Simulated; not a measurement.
A first try at a short molecular-dynamics run of CH4FISi, SMILES FC[SiH2]I, using the DFT code, driven from Python.

`ch4fisi.py`
```python
# -*- coding: utf-8 -*-
'''Molecular dynamics of one CH4FISi molecule.'''

import dft as az
import numpy as np

BASIS = 'def2-SVP'
FUNCTIONAL = 'pbe'
N_STEPS = 20
TEMPERATURE_K = 800

system = (
    az.Crystal.molecule()
    .atom('F', (0.09789, 3.49481, 0.11943))
    .atom('C', (0.40458, 1.32317, 1.28084))
    .atom('Si', (-0.02627, -1.28707, -0.99757))
    .atom('I', (-4.21139, -1.51422, -2.47248))
    .atom('H', (-0.91726, 1.19202, 2.82397))
    .atom('H', (2.3215, 1.4169, 2.06695))
    .atom('H', (0.69258, -3.73443, 0.27854))
    .atom('H', (1.81222, -0.99908, -3.20512))
)

calculation = (
    system.calculation()
    .basis(gaussian=BASIS)
    .functional(FUNCTIONAL)
    .md('nve', timestep=1.0, steps=N_STEPS, temperature=TEMPERATURE_K, initial_velocities='maxwell_boltzmann', seed=31)
)
frames = []
calculation.session().plan().execute(on_event=lambda e: frames.append(e['data']) if e['event'] == 'md_step' else None)
print('t (fs)   E_pot (eV)      E_kin (eV)   T (K)   d(0-1) (A)')
for f in frames[::2]:
    xyz = np.array(f['positions_ang'])
    print(f'{f["time_fs"]:6.2f} {f["lagrangian_ev"]:14.5f} {f["e_kin_ev"]:10.5f} {f["temperature_k"]:8.1f} {np.linalg.norm(xyz[0] - xyz[1]):9.4f}')
kept = np.array([f['conserved_ev'] for f in frames])
print(f'conserved energy moves by at most {1000 * np.ptp(kept):.3f} meV')
symbols = [site.symbol for site in system.cartesian_sites]
with open('last_frame.xyz', 'w') as handle:
    handle.write(f'{len(symbols)}\nt = {frames[-1]["time_fs"]} fs\n')
    handle.writelines('{:2s} {:10.5f} {:10.5f} {:10.5f}\n'.format(s, *xyz) for s, xyz in zip(symbols, frames[-1]['positions_ang']))
```

Running `python ch4fisi.py` prints:
```text
t (fs)   E_pot (eV)      E_kin (eV)   T (K)   d(0-1) (A)
  0.00   -19761.51258    0.62045    800.0    2.4817
  2.00   -19762.52728    1.64136   2116.4    2.4756
  4.00   -19764.81430    3.94124   5081.8    2.4650
  6.00   -19768.97211    8.02385  10345.9    2.4507
  8.00   -19767.20737    6.09025   7852.7    2.4304
 10.00   -19772.72023   11.33838  14619.6    2.3844
 12.00   -19769.05350    8.29920  10700.9    2.3237
 14.00   -19766.17441    5.41167   6977.8    2.2517
 16.00   -19767.32127    6.38738   8235.8    2.1663
 18.00   -19766.58044    5.77109   7441.2    2.0649
 20.00   -19765.86719    5.07627   6545.3    1.9448
conserved energy moves by at most 627.547 meV
```

No error stopped it. What is wrong with the input all the same?

The fault: lengths in bohr are read as angstrom. Mended:

```diff
--- before
+++ after
@@ -13,10 +13,10 @@
     az.Crystal.molecule()
-    .atom('F', (0.09789, 3.49481, 0.11943))
-    .atom('C', (0.40458, 1.32317, 1.28084))
-    .atom('Si', (-0.02627, -1.28707, -0.99757))
-    .atom('I', (-4.21139, -1.51422, -2.47248))
-    .atom('H', (-0.91726, 1.19202, 2.82397))
-    .atom('H', (2.3215, 1.4169, 2.06695))
-    .atom('H', (0.69258, -3.73443, 0.27854))
-    .atom('H', (1.81222, -0.99908, -3.20512))
+    .atom('F', (0.0518, 1.8494, 0.0632))
+    .atom('C', (0.2141, 0.7002, 0.6778))
+    .atom('Si', (-0.0139, -0.6811, -0.5279))
+    .atom('I', (-2.2286, -0.8013, -1.3084))
+    .atom('H', (-0.4854, 0.6308, 1.4944))
+    .atom('H', (1.2285, 0.7498, 1.0938))
+    .atom('H', (0.3665, -1.9762, 0.1474))
+    .atom('H', (0.959, -0.5287, -1.6961))
 )
```

With that change:

```console
$ python ch4fisi.py
t (fs)   E_pot (eV)      E_kin (eV)   T (K)   d(0-1) (A)
  0.00   -19783.72292    0.62045    800.0    1.3133
  2.00   -19783.53143    0.43946    566.6    1.3162
  4.00   -19783.58722    0.48937    631.0    1.3308
  6.00   -19783.65469    0.55538    716.1    1.3554
  8.00   -19783.60587    0.51004    657.6    1.3867
 10.00   -19783.56737    0.46853    604.1    1.4202
 12.00   -19783.45048    0.35716    460.5    1.4503
 14.00   -19783.51129    0.41514    535.3    1.4710
 16.00   -19783.61238    0.51055    658.3    1.4805
 18.00   -19783.50398    0.41244    531.8    1.4815
 20.00   -19783.65660    0.56115    723.5    1.4759
conserved energy moves by at most 12.144 meV
```

`last_frame.xyz`, as written:
```text
8
t = 20.0 fs
F     0.16223    1.98463    0.07476
C     0.23666    0.70674    0.80940
Si    0.03681   -0.67282   -0.53703
I    -2.25922   -0.82421   -1.32298
H    -0.49436    0.69817    1.68076
H     1.34059    0.45978    1.15048
H     0.26809   -1.93805    0.03749
H     1.04622   -0.31718   -1.52584
```

Total energies depend on the basis set; only differences at equal settings carry meaning. The trajectory is only some femtoseconds long, so its temperature is not equilibrated; where the script doesn't relax first, it starts from a rough generated geometry. def2 sets replace the cores of elements past krypton by effective core potentials. The temperature counts the internal degrees of freedom alone. With hydrogen a step over 0.5 fs is long. It ran for 63 s on 1 thread of Arm Neoverse V2 (shared host), peak memory 0.19 GiB.

(A comment or docstring line of the script was reworded after the run, the code is as it ran; lines on the test bed's own set-up are left out of the output.)
